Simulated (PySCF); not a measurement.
**GeH2Cl (SMILES [Cl][GeH2]): FCI/STO-3G**

What is the energy change on altering one bond length of GeH2Cl at FCI/STO-3G? The job is set up through a Python script.

The calculation is run with PySCF 2.14.0.

7 further runs of the same task are left out: 7 set aside as unsound or not needed.

## (1) The molecule

GeH2Cl has 4 atoms, charge 0, and is taken as a doublet. As SMILES, `[Cl][GeH2]`. Geometry: relaxed at PBE0-D4/def2-TZVP.

Bond lengths: Cl1–Ge2 2.156 Å, Ge2–H3 1.546 Å, Ge2–H4 1.546 Å. Angles: Cl1–Ge2–H3 106.8°, Cl1–Ge2–H4 106.8°, H3–Ge2–H4 112.3°.

## (2) The energy at FCI/STO-3G

File start.xyz:

```xyz
4
ClGeH2
Cl    -1.562900     0.305200     0.993500
Ge     0.106700    -0.451100    -0.141600
H      0.072700     0.259600    -1.514200
H      1.383400    -0.113700     0.662300
```

File job.py:

```python
# [Cl][GeH2]
from pyscf import gto, mcscf

mol = gto.M(
    atom='start.xyz',
    max_memory=1860,
    verbose=3,
    charge=0,
    basis='sto-3g',
    spin=1,
)

mf = mol.ROHF()
mf.conv_tol = 1e-10
mf.kernel()
if not mf.converged:
    mf = mf.newton().run(mf.mo_coeff, mf.mo_occ)

cas = mcscf.CASCI(mf, mf.mo_coeff.shape[-1] - 14, (mol.nelec[0] - 14, mol.nelec[1] - 14))  # full CI above the frozen core
cas.fix_spin_(ss=0.75)
cas.kernel()
e_tot = cas.e_tot
print('Final energy', e_tot)
```

Command:

```
$ OMP_NUM_THREADS=1 python job.py
```

Output:

```text
converged SCF energy = -2507.5060616782
CASCI E = -2507.55602371124  E(CI) = -143.024433461751  S^2 = 0.7500000
Final energy -2507.5560237112386
```

Wall time 22 s (1 thread of Arm Neoverse V1, shared host); peak memory 0.23 GiB.

## (3) The distorted shape, same level

File input.xyz:

```xyz
4
ClGeH2
Cl    -1.522100    -0.547632     2.640604
Ge     0.147500    -1.303932     1.505504
H      0.072700     0.259600    -1.514200
H      1.424200    -0.966532     2.309404
```

Edit job.py of step 2 so:

```diff
@@ -1,2 +1 @@
-# [Cl][GeH2]
 from pyscf import gto, mcscf
@@ -4,7 +3,6 @@
 mol = gto.M(
-    atom='start.xyz',
+    atom='input.xyz',
     max_memory=1860,
+    basis='sto-3g',
     verbose=3,
-    charge=0,
-    basis='sto-3g',
     spin=1,
@@ -22,2 +20,2 @@
 e_tot = cas.e_tot
-print('Final energy', e_tot)
+print('E = %.10f Eh' % e_tot)
```

Command:

```
$ OMP_NUM_THREADS=1 python job.py
```

Output:

```text
converged SCF energy = -2507.37566672526
CASCI E = -2507.42614825690  E(CI) = -139.769118363805  S^2 = 0.7500000
E = -2507.4261482569 Eh
```

Run time: 35 s. Hardware: 1 thread of Arm Neoverse V1, shared host; peak memory 0.25 GiB.

## (4) Outcome

Level: FCI/STO-3G, 14 core orbitals frozen.

| quantity | value |
| --- | --- |
| first shape: total energy | -2507.55602 Eh |
| first shape: dipole moment (Hartree–Fock density) | 3.22 D |
| first shape: correlation energy (14 core orbitals frozen) | -50.0 mEh |
| distorted shape: total energy | -2507.42615 Eh |
| distorted shape: dipole moment (Hartree–Fock density) | 2.63 D |
| distorted shape: correlation energy (14 core orbitals frozen) | -50.5 mEh |
| energy change with the Ge2–H3 bond stretched from 1.546 to 3.401 Å | 3.534 eV |

With the Ge2–H3 bond stretched from 1.546 to 3.401 Å the energy rises by 3.53 eV (341 kJ/mol). The first shape isn't relaxed at this level, so the change isn't measured from a minimum. The minimal basis adds a large error of its own. Mulliken charges (first shape) of the mean-field density run from -0.39 on Cl1 to +0.59 on Ge2; they depend strongly on the basis. Mulliken charges (distorted shape) of the mean-field density run from -0.41 on Cl1 to +0.57 on Ge2; they depend strongly on the basis.
